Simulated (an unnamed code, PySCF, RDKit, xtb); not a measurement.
**SnSiHClF−: a search for the lowest isomer**

Given the formula SnSiHClF− (charge -1) and nothing else, which arrangement of the atoms is the most stable in the gas at 400 K, and what are its properties?

Plan: many cheap relaxations first (GFN2-xTB), then density-functional screening, relaxation at B3LYP-D3(BJ)/def2-SVPD, vibrations and a final energy. The numbers are computed, not measured.

6 further runs of the same task are left out: 6 set aside as unsound or not needed.

**1. Possible bonding patterns**

All bonding patterns within simple valence rules are listed by program: one Lewis structure each, at most two rings and one unusual centre or charged pair. O–O, O–halogen and N–halogen bonds and N–N–N chains are not drawn. That gives 14 candidates.

```csv
label,SMILES,spin
c012,F[Si@H-](Cl)=[Sn],singlet
c045,[F]/[SnH]=[Si-]\Cl,singlet
c329,F[Si](Cl)=[SnH-],singlet
c411,F/[Si-]=[SnH]/[Cl],singlet
c476,[F]/[Sn-]=[SiH]\Cl,singlet
c485,F[Si@H-](Cl)=[Sn],triplet
c538,[F][Sn](=[SiH-])[Cl],singlet
c615,[F][Sn@H-](=[Si])[Cl],singlet
c621,[F][Sn@H-](=[Si])[Cl],triplet
c669,[F]/[SnH]=[Si-]/Cl,singlet
c750,F/[SiH]=[Sn-]\[Cl],singlet
c799,F/[Si-]=[SnH]\[Cl],singlet
c890,F/[SiH]=[Sn-]/[Cl],singlet
c895,[F]/[Sn-]=[SiH]/Cl,singlet
```

Candidates are built by distance geometry, with a force field where one applies, in up to four conformers (letters a to d). 10 starts with atoms placed at random are added, to find patterns that the rules miss.

**2. Cheap relaxation of all starts**

All 26 starts are relaxed the same way. One of them, c538a (enumerated, embedded by distance geometry and UFF), in full:

The input, start.xyz:

```xyz
5
c538a
Cl     0.523136    -2.586187     1.879747
F     -1.372008    -2.400008    -1.359679
Si    -0.670322     0.849472     0.142223
Sn    -0.506120    -1.378608     0.073567
H     -1.347623     1.550201    -0.954631
```

Command:

```
$ xtb start.xyz --gfn 2 --opt --chrg -1
```

Log, cut to the lines that bear on the results:

```text
* xtb version 6.7.1
[...]
          :  # basis functions                  35          :
[...]
          :  # electrons                        24          :
[...]
          :  Hamiltonian                  GFN2-xTB          :
[...]
          :  net charge                         -1          :
          :  unpaired electrons                  0          :
[...]
   *** convergence criteria satisfied after 20 iterations ***
[...]
   *** GEOMETRY OPTIMIZATION CONVERGED AFTER 49 ITERATIONS ***
[...]
   *** convergence criteria satisfied after 3 iterations ***
[...]
         ::                     SUMMARY                     ::
         :::::::::::::::::::::::::::::::::::::::::::::::::::::
         :: total energy             -13.941504057255 Eh    ::
         :: gradient norm              0.000277295523 Eh/a0 ::
         :: HOMO-LUMO gap              1.152420212240 eV    ::
         ::.................................................::
         :: SCC energy               -13.947762757366 Eh    ::
         :: -> isotropic ES            0.158325789476 Eh    ::
         :: -> anisotropic ES         -0.017210871062 Eh    ::
         :: -> anisotropic XC         -0.013156653455 Eh    ::
         :: -> dispersion             -0.004828116348 Eh    ::
         :: repulsion energy           0.006258700111 Eh    ::
         :: add. restraining           0.000000000000 Eh    ::
         :: total charge              -1.000000000000 e     ::
         :::::::::::::::::::::::::::::::::::::::::::::::::::::
[...]
        12        2.0000           -0.1355627              -3.6888 (HOMO)
        13                         -0.0932120              -2.5364 (LUMO)
[...]
     #   Z          covCN         q      C6AA      α(0)
     1  17 Cl       0.725    -0.722   123.836    17.021
     2   9 F        0.644    -0.582    16.073     4.731
     3  14 Si       1.791     0.222   192.851    29.513
     4  50 Sn       2.284     0.286   421.449    42.680
     5   1 H        0.875    -0.204    11.190     5.237
[...]
     #   Z sym  total        # sym  WBO       # sym  WBO       # sym  WBO
 ---------------------------------------------------------------------------
     1  17 Cl   0.516 --     4 Sn   0.501
     2   9 F    0.760 --     4 Sn   0.744
     3  14 Si   2.203 --     4 Sn   1.300     5 H    0.890
     4  50 Sn   2.612 --     3 Si   1.300     2 F    0.744     1 Cl   0.501
     5   1 H    0.958 --     3 Si   0.890
 ---------------------------------------------------------------------------
[...]
molecular dipole:
                 x           y           z       tot (Debye)
 q only:        0.391       4.158      -1.211
   full:        1.566       3.054      -1.852       9.913
molecular quadrupole (traceless):
[...]
          | TOTAL ENERGY              -13.941504057255 Eh   |
          | GRADIENT NORM               0.000277295523 Eh/α |
          | HOMO-LUMO GAP               1.152420212240 eV   |
           -------------------------------------------------
[...]
```

**3. Distinct minima at GFN2-xTB**

26 of the 26 relaxations converged; 5 ended on a minimum already found. 21 distinct structures remain:

| label | start | SMILES after | spin | energy (kcal/mol) | note |
| --- | --- | --- | --- | --- | --- |
| c862 | random | [F][Si][SnH][Cl] ‡ | singlet | 0.0 |  |
| c890a | drawn | F/[SiH]=[Sn-]/[Cl] | singlet | 3.4 |  |
| c750a | drawn | F/[SiH]=[Sn-]\[Cl] | singlet | 6.8 |  |
| c329a | drawn | F[Si](Cl)=[SnH-] | singlet | 8.9 |  |
| c306 | random | [F][Sn]([SiH])[Cl] ‡ | singlet | 9.4 |  |
| c045a | drawn and random | [F][Sn]([SiH])[Cl] ‡ | singlet | 9.4 | bonds changed |
| c303 | random | F[Si](Cl)=[SnH-] | singlet | 11.5 |  |
| c924 | random | [F][SnH][Si][Cl] ‡ | singlet | 11.9 |  |
| c212 | random | [F][Sn]([SiH])[Cl] ‡ | singlet | 13.6 |  |
| c343 | random | [F][Sn]([SiH])[Cl] ‡ | singlet | 13.6 |  |
| c411a | drawn | [F][Si][Sn][Cl].[H] ‡ | singlet | 14.8 | loosely bound |
| c799a | drawn | [F][Si][Sn][Cl].[H] ‡ | singlet | 15.2 | loosely bound |
| c895a | drawn | [F]/[Sn-]=[SiH]/Cl | singlet | 16.2 |  |
| c621b | drawn | [F][Si][SnH][Cl] ‡ | triplet | 20.1 | bonds changed |
| c669a | drawn | [F][Sn][Si][Cl].[H] ‡ | singlet | 21.6 | loosely bound |
| c476a | drawn | [F]/[Sn-]=[SiH]\Cl | singlet | 22.8 |  |
| c012a | drawn | F[Si@H-](Cl)=[Sn] | singlet | 26.3 |  |
| c621a | drawn | [F][Sn]([Si])[Cl].[H] ‡ | triplet | 27.4 | loosely bound |
| c485b | drawn | F[Si@H-](Cl)=[Sn] | triplet | 31.5 |  |
| c319 | random | F.[Si-]#[Sn][Cl] | singlet | 79.4 | fell apart |
| c338 | random | [F][H][Cl].[Si][Sn] ‡ | singlet | 87.1 | fell apart |

‡ marks the bonded skeleton alone, with all bonds drawn single: no Lewis structure was assigned that passes a check against the bond lengths.

GFN2-xTB has no spin polarisation, so it can't rank spin states and is rough for open shells.

**4. Single points on the low minima**

A choice of the minima (the low ones first, few conformers of a pattern, up to a cap) and the lowest that fell apart get a single point at r2SCAN-D4/def2-SVPD on the tight-binding geometry, and one at HF/STO-3G for comparison. The lowest singlets are also tried as triplets at the same geometry (label ending in t). Within 25 kcal/mol but not screened, among others: c212, c343. The first, c862:

The input, input.yaml:

```yaml
crystal:
  periodic: [false, false, false]
  atoms:
    - {symbol: Cl, position_ang: [-1.390144, -1.788259, 1.271506]}
    - {symbol: F, position_ang: [1.013200, 1.503372, -1.973078]}
    - {symbol: Si, position_ang: [0.394960, -0.047141, -1.477071]}
    - {symbol: Sn, position_ang: [0.576657, -0.170447, 1.127035]}
    - {symbol: H, position_ang: [2.244938, -1.383606, 0.461778]}
basis:
  gaussian:
    orbitals: def2-SVPD
total_charge: -1
hamiltonian:
  xc: {name: r2SCAN}
  dispersion: d4
scf:
  lower_state_search: "off"
output:
  orbitals: {seedname: orbitals}
```

Command:

```
$ dft run input.yaml --threads 2 --pin off --max-ram 4350MiB --events-out events.jsonl --progress --plain --runs-dir runs
```

Log, cut to the lines that bear on the results:

```text
Warning: RAYON_NUM_THREADS=2 ignored (pool sized by the plan → 2); use --threads N
Functional definition: r2SCAN
  name "r2SCAN"
[...]
1106 factors; their error is unknown
[...]
mean field -28959.05829500 eV, -1064.2257631867 hartree, gradient 3.2e-6 eV, S^2 0.000000; 0 other end points of the search recorded, 0 dependent functions left out
reference -28959.05830915 eV, -1064.2257637066 hartree; 32, 32 occupied and 82, 82 virtual orbitals, 1106 factors
Total energy: -28959.10253274 eV, -1064.2273888936 hartree
Checks for a lower state left out: stability, starts, cluster_reference, orbital_swaps, neighbouring_geometries, increment
```

It took 1.1 s on 2 threads of Intel Xeon 6975P-C (Granite Rapids), shared host.

Relative energies in kcal/mol, each column from its lowest structure that stays in one piece:

```
 label                   SMILES     spin  GFN2-xTB  HF/STO-3G  r2SCAN-D4/def2-SVPD
 c485b        F[Si@H-](Cl)=[Sn]  triplet      31.5        0.0                  0.0
 c890a       F/[SiH]=[Sn-]/[Cl]  singlet       3.4       23.4                  7.5
 c750a       F/[SiH]=[Sn-]\[Cl]  singlet       6.8       24.1                  7.6
  c303         F[Si](Cl)=[SnH-]  singlet      11.5       35.4                 12.7
 c329a         F[Si](Cl)=[SnH-]  singlet       8.9       35.4                 12.7
 c476a       [F]/[Sn-]=[SiH]\Cl  singlet      22.8       54.3                 21.6
 c895a       [F]/[Sn-]=[SiH]/Cl  singlet      16.2       53.5                 21.6
  c862       [F][Si][SnH][Cl] ‡  singlet       0.0       48.7                 33.9
 c621b       [F][Si][SnH][Cl] ‡  triplet      20.1       52.6                 41.0
  c306     [F][Sn]([SiH])[Cl] ‡  singlet       9.4       59.0                 41.7
c890at       F/[SiH]=[Sn-]/[Cl]  triplet         –          –                 41.9
 c045a     [F][Sn]([SiH])[Cl] ‡  singlet       9.4       60.0                 42.4
 c411a    [F][Si][Sn][Cl].[H] ‡  singlet      14.8       91.8                 44.9
  c924       [F][SnH][Si][Cl] ‡  singlet      11.9       87.5                 50.1
 c621a  [F][Sn]([Si])[Cl].[H] ‡  triplet      27.4      110.5                 51.8
 c303t         F[Si](Cl)=[SnH-]  triplet         –          –                 52.1
 c669a    [F][Sn][Si][Cl].[H] ‡  singlet      21.6      119.6                 60.2
  c319         F.[Si-]#[Sn][Cl]  singlet      79.4      106.1                 61.7
 c799a    [F][Si][Sn][Cl].[H] ‡  singlet      15.2      176.4                 73.2
```

‡ marks the bonded skeleton alone, with all bonds drawn single: no Lewis structure was assigned that passes a check against the bond lengths.

Measured from c485b, GFN2-xTB misplaces c621a by 56 kcal/mol against r2SCAN-D4/def2-SVPD, so minima dropped on its energies alone could hide the lowest isomer.

**5. Relaxing the best candidates**

5 candidates are relaxed at B3LYP-D3(BJ)/def2-SVPD (chosen among the lowest in one piece, with other spins of them). The first, c485b:

The input, input.yaml:

```yaml
crystal:
  periodic: [false, false, false]
  atoms:
    - {symbol: Cl, position_ang: [-2.007177, -1.063294, -1.604467]}
    - {symbol: F, position_ang: [-1.742840, -1.231003, 1.274708]}
    - {symbol: Si, position_ang: [-0.651929, -0.800321, 0.104723]}
    - {symbol: Sn, position_ang: [1.518603, -1.955342, -0.024273]}
    - {symbol: H, position_ang: [-0.931663, 0.646656, 0.231755]}
basis:
  gaussian:
    orbitals: def2-SVPD
hamiltonian:
  xc: {name: B3LYP}
  dispersion: d3bj
relax:
  f_tol: 0.003
magnetization:
  spin_polarized: true
  initial_magnetization: 2
total_charge: -1
```

Command:

```
$ dft run input.yaml --threads 2 --pin off --max-ram 4350MiB --events-out events.jsonl --progress --plain --runs-dir runs
```

Log, cut to the lines that bear on the results:

```text
Warning: RAYON_NUM_THREADS=2 ignored (pool sized by the plan → 2); use --threads N
[...]
Functional definition: B3LYP
  name "B3LYP"
[...]
1271 factors; integrals over basis functions are off by at most 5.1e-4 eV
[...]
mean field -28963.70393582 eV, -1064.3964873377 hartree, gradient 7.6e-5 eV, S^2 2.003028; 0 other end points of the search recorded, 0 dependent functions left out
[...]
reference -28963.70417439 eV, -1064.3964961051 hartree; 33, 31 occupied and 81, 83 virtual orbitals, 1271 factors
relax step   1: F+E_penalty+E_count = -28963.99831038 eV  Δ(F+E_penalty+E_count) = +0.000e0 eV  max|allowed force component| = 1.267e0 eV/Å  Δτ_max = 0.0000 Å  (28 SCF iters, accepted)
[...]
relax step   3: F+E_penalty+E_count = -28964.18591717 eV  Δ(F+E_penalty+E_count) = -5.214e-2 eV  max|allowed force component| = 4.704e-1 eV/Å  Δτ_max = 0.1364 Å  (31 SCF iters, accepted)
[...]
1271 factors; integrals over basis functions are off by at most 6.0e-4 eV
[...]
mean field -28963.91669274 eV, -1064.4043060102 hartree, gradient 3.7e-5 eV, S^2 2.003116; 1 other end points of the search recorded, 0 dependent functions left out
[...]
reference -28963.91693507 eV, -1064.4043149157 hartree; 33, 31 occupied and 81, 83 virtual orbitals, 1271 factors
Total energy: -28964.20013333 eV, -1064.4147222598 hartree
Atom 0 at    -2.057712    -1.067143    -1.648205 Å, force     0.000599     0.000145     0.000179 eV/Å
Atom 1 at    -1.781475    -1.280650     1.324001 Å, force     0.000077     0.000436     0.000472 eV/Å
Atom 2 at    -0.737795    -0.794377     0.091170 Å, force     0.000566    -0.000113    -0.000819 eV/Å
Atom 3 at     1.621360    -1.967122    -0.009184 Å, force    -0.000504    -0.000050    -0.000098 eV/Å
Atom 4 at    -0.859384     0.705989     0.224665 Å, force    -0.000738    -0.000417     0.000265 eV/Å
Dipole moment:     0.344249    -0.010407     0.023705 e Å
```

It took 29 s on 2 threads of Intel Xeon 6975P-C (Granite Rapids), shared host.

Energy change by step (eV): 0.0000, -0.1355, -0.1876, -0.1996, -0.2011, -0.2013, -0.2012, -0.2016, -0.2016.

After the run. Bond lengths: Cl1–Si3 2.200 Å, F2–Si3 1.687 Å, Si3–Sn4 2.636 Å, Si3–H5 1.511 Å. Angles: Cl1–Si3–F2 99.8°, Cl1–Si3–Sn4 116.8°, F2–Si3–Sn4 117.0°, Cl1–Si3–H5 98.3°, F2–Si3–H5 99.9°, Sn4–Si3–H5 121.1°.

**6. After refinement**

```csv
label,spin,r2SCAN-D4/def2-SVPD (kcal/mol),"B3LYP-D3(BJ)/def2-SVPD, relaxed (kcal/mol)",time
c485b,triplet,0.0,0.0,29 s
c890a,singlet,7.5,3.3,13 s
c750a,singlet,7.6,3.8,12 s
c329a,singlet,12.7,12.1,13 s
c303,singlet,12.7,12.2,13 s
```

c485b: Bond lengths: Cl1–Si3 2.200 Å, F2–Si3 1.687 Å, Si3–Sn4 2.636 Å, Si3–H5 1.511 Å. Angles: Cl1–Si3–F2 99.8°, Cl1–Si3–Sn4 116.8°, F2–Si3–Sn4 117.0°, Cl1–Si3–H5 98.3°, F2–Si3–H5 99.9°, Sn4–Si3–H5 121.1°.

c890a: Bond lengths: F2–Si3 1.702 Å, Cl1–Sn4 2.593 Å, Si3–Sn4 2.486 Å, Si3–H5 1.508 Å. Angles: F2–Si3–Sn4 123.5°, Cl1–Sn4–Si3 90.0°, F2–Si3–H5 101.9°, Sn4–Si3–H5 134.7°.

c750a: Bond lengths: F2–Si3 1.691 Å, Cl1–Sn4 2.573 Å, Si3–Sn4 2.484 Å, Si3–H5 1.514 Å. Angles: F2–Si3–Sn4 136.0°, Cl1–Sn4–Si3 99.8°, F2–Si3–H5 102.0°, Sn4–Si3–H5 122.0°.

c329a: Bond lengths: Cl1–Si3 2.187 Å, F2–Si3 1.684 Å, Si3–Sn4 2.470 Å, Sn4–H5 1.807 Å. Angles: Cl1–Si3–F2 98.5°, Cl1–Si3–Sn4 127.1°, F2–Si3–Sn4 134.5°, Si3–Sn4–H5 83.2°.

**7. Vibrations and thermal terms**

The lowest few in one piece go on as finalists (c329a, c303 drop out). Harmonic vibrations at B3LYP-D3(BJ)/def2-SVPD test each finalist and give the zero-point energy and the thermal terms. The first, c485b:

The input, input.yaml:

```yaml
basis:
  gaussian: {orbitals: def2-SVPD}
crystal:
  periodic: [false, false, false]
  atoms:
    - symbol: Cl
      position_ang: [-2.057712, -1.067143, -1.648205]
    - symbol: F
      position_ang: [-1.781475, -1.280650, 1.324001]
    - symbol: Si
      position_ang: [-0.737795, -0.794377, 0.091170]
    - symbol: Sn
      position_ang: [1.621360, -1.967122, -0.009184]
    - symbol: H
      position_ang: [-0.859384, 0.705989, 0.224665]
scf: {lower_state_search: "off"}
magnetization: {spin_polarized: true, initial_magnetization: 2}
phonons: {}
total_charge: -1
hamiltonian: {xc: {name: B3LYP}, dispersion: d3bj}
```

Command:

```
$ dft run input.yaml --threads 2 --pin off --max-ram 4350MiB --events-out events.jsonl --progress --plain --runs-dir runs
```

Log, cut to the lines that bear on the results:

```text
Warning: RAYON_NUM_THREADS=2 ignored (pool sized by the plan → 2); use --threads N
[... 2 set-up lines as earlier in the session ...]
[...]
1272 factors; integrals over basis functions are off by at most 6.0e-4 eV
[...]
mean field -28963.91669317 eV, -1064.4043060261 hartree, gradient 4.8e-6 eV, S^2 2.003116; 0 other end points of the search recorded, 0 dependent functions left out
[...]
reference -28963.91693555 eV, -1064.4043149333 hartree; 33, 31 occupied and 81, 83 virtual orbitals, 1272 factors
[...]
1272 factors; integrals over basis functions are off by at most 6.0e-4 eV
mean field -28963.91658587 eV, -1064.4043020830 hartree, gradient 2.7e-6 eV, S^2 2.003116; 0 other end points of the search recorded, 0 dependent functions left out
[...]
reference -28963.91682823 eV, -1064.4043109896 hartree; 33, 31 occupied and 81, 83 virtual orbitals, 1272 factors
[...]
reference -28963.91691805 eV, -1064.4043142902 hartree; 33, 31 occupied and 81, 83 virtual orbitals, 1272 factors
Total energy: -28964.20013381 eV, -1064.4147222776 hartree
Atom 0 at    -2.057712    -1.067143    -1.648205 Å, force     0.000596     0.000150     0.000172 eV/Å
Atom 1 at    -1.781475    -1.280650     1.324001 Å, force     0.000097     0.000436     0.000471 eV/Å
Atom 2 at    -0.737795    -0.794377     0.091170 Å, force     0.000554    -0.000118    -0.000817 eV/Å
Atom 3 at     1.621360    -1.967122    -0.009184 Å, force    -0.000505    -0.000054    -0.000091 eV/Å
Atom 4 at    -0.859384     0.705989     0.224665 Å, force    -0.000741    -0.000413     0.000264 eV/Å
Dipole moment:     0.344247    -0.010407     0.023705 e Å
Vibrations: 86.67 136.66 214.82 253.67 416.94 738.95 748.76 801.64 2079.67 cm⁻¹, zero-point energy 0.339578 eV
Checks for a lower state left out: stability, starts, cluster_reference, orbital_swaps, neighbouring_geometries, increment
```

Run time: 58 s. Hardware: 2 threads of Intel Xeon 6975P-C (Granite Rapids), shared host.

**8. Zero-point energy and free-energy terms**

At 400 K and 1 atm, ideal gas, rigid rotor and harmonic oscillator:

```csv
label,SMILES,spin,point group,lowest mode (cm⁻¹),zero-point (kcal/mol),G − E (kcal/mol)
c485b,[F][SiH]([Cl])[Sn] ‡,triplet,C1,87,7.8,-22.8
c890a,F/[SiH]=[Sn-]/[Cl],singlet,Cs,61,6.7,-23.7
c750a,F/[SiH]=[Sn-]\[Cl],singlet,Cs,53,6.7,-23.7
```

Chiral structures get −RT ln 2 for their mirror image.

‡ marks the bonded skeleton alone, with all bonds drawn single: no Lewis structure was assigned that passes a check against the bond lengths.

**9. The final energy**

Each finalist gets a single point at CCSD(T)/def2-SVPD + MP2/def2-TZVPPD - MP2/def2-SVPD.

c485b, CCSD(T)/def2-SVPD:

The input, input.yaml:

```yaml
basis:
  gaussian:
    orbitals: def2-SVPD
crystal:
  periodic: [false, false, false]
  atoms:
    - {symbol: Cl, position_ang: [-2.057712, -1.067143, -1.648205]}
    - {symbol: F, position_ang: [-1.781475, -1.280650, 1.324001]}
    - {symbol: Si, position_ang: [-0.737795, -0.794377, 0.091170]}
    - {symbol: Sn, position_ang: [1.621360, -1.967122, -0.009184]}
    - {symbol: H, position_ang: [-0.859384, 0.705989, 0.224665]}
total_charge: -1
magnetization:
  spin_polarized: true
  initial_magnetization: 2
correlation:
  method: ccsd_t
  frozen_orbitals: {Cl: 5, H: 0, F: 1, Si: 5, Sn: 4}
scf:
  omitted_lower_state_checks: [cluster_reference]
```

Command:

```
$ dft run input.yaml --threads 2 --pin off --max-ram 4350MiB --events-out events.jsonl --progress --plain --runs-dir runs
```

Log, cut to the lines that bear on the results:

```text
Warning: RAYON_NUM_THREADS=2 ignored (pool sized by the plan → 2); use --threads N
Functional definition: HF
  name "HF"
[...]
1201 factors; integrals over basis functions are off by at most 1.1e-3 eV
[...]
mean field -28889.28938712 eV, -1061.6618031128 hartree, gradient 2.9e-6 eV, S^2 2.023429; 0 other end points of the search recorded, 0 dependent functions left out
15 core orbitals not correlated: weight in the atoms' cores, before any rotation towards them, 1.000 or more for the frozen orbitals, at most 0.000 for the correlated occupied ones
reference -28889.28938712 eV, -1061.6618031128 hartree; 18, 16 occupied and 81, 83 virtual orbitals, 1201 factors
second order -14.25064700 eV of doubles, -0.00000000 eV of singles
cycle   1  -14.74961040 eV  change   -5.0e-1 eV  update   1.1e-1
[...]
cycle  10  -15.23465402 eV  change    3.8e-6 eV  update   3.8e-5
perturbative correction -0.46126661 eV, -0.0169512351 hartree
Total energy: -28904.98530774 eV, -1062.2386175568 hartree
Checks for a lower state left out: cluster_reference
```

Wall time 24 s (2 threads of Intel Xeon 6975P-C (Granite Rapids), shared host); peak memory 1.3 GiB.

**10. c485b at MP2/def2-TZVPPD**

Edit input.yaml of step 9 so:

```diff
@@ -1,4 +1 @@
-basis:
-  gaussian:
-    orbitals: def2-SVPD
 crystal:
@@ -11,2 +8,5 @@
     - {symbol: H, position_ang: [-0.859384, 0.705989, 0.224665]}
+basis:
+  gaussian:
+    orbitals: def2-TZVPPD.json
 total_charge: -1
@@ -16,5 +16,3 @@
 correlation:
-  method: ccsd_t
+  method: mp2
   frozen_orbitals: {Cl: 5, H: 0, F: 1, Si: 5, Sn: 4}
-scf:
-  omitted_lower_state_checks: [cluster_reference]
```

The basis set def2-TZVPPD is read from a file made from the Basis Set Exchange's data (not shown).

Command:

```
$ dft run input.yaml --threads 2 --pin off --max-ram 4350MiB --events-out events.jsonl --progress --plain --runs-dir runs
```

Log:

```text
Warning: RAYON_NUM_THREADS=2 ignored (pool sized by the plan → 2); use --threads N
[... 2 set-up lines as earlier in the session ...]
  exchange = exact_x
  correlation = 0
1437 factors; integrals over basis functions are off by at most 7.0e-4 eV
mean field evaluation 1: about -28897.6571 eV, gradient 1.6e1 eV
mean field evaluation 2: about -28897.6613 eV, gradient 1.6e1 eV
mean field evaluation 4: about -28899.5536 eV, gradient 2.3e0 eV
mean field evaluation 8: about -28899.6369 eV, gradient 1.9e-1 eV
mean field -28899.63746493 eV, -1062.0420879583 hartree, gradient 1.7e-6 eV, S^2 2.023932; 0 other end points of the search recorded, 0 dependent functions left out
15 core orbitals not correlated: weight in the atoms' cores, before any rotation towards them, 1.000 or more for the frozen orbitals, at most 0.000 for the correlated occupied ones
reference -28899.63746493 eV, -1062.0420879583 hartree; 18, 16 occupied and 179, 181 virtual orbitals, 1437 factors
second order -23.29557603 eV of doubles, -0.00000000 eV of singles
Total energy: -28922.93304096 eV, -1062.8981845872 hartree
```

It took 5.4 s on 2 threads of Intel Xeon 6975P-C (Granite Rapids), shared host; peak memory 0.68 GiB.

(Continued in part 2 of 2.)
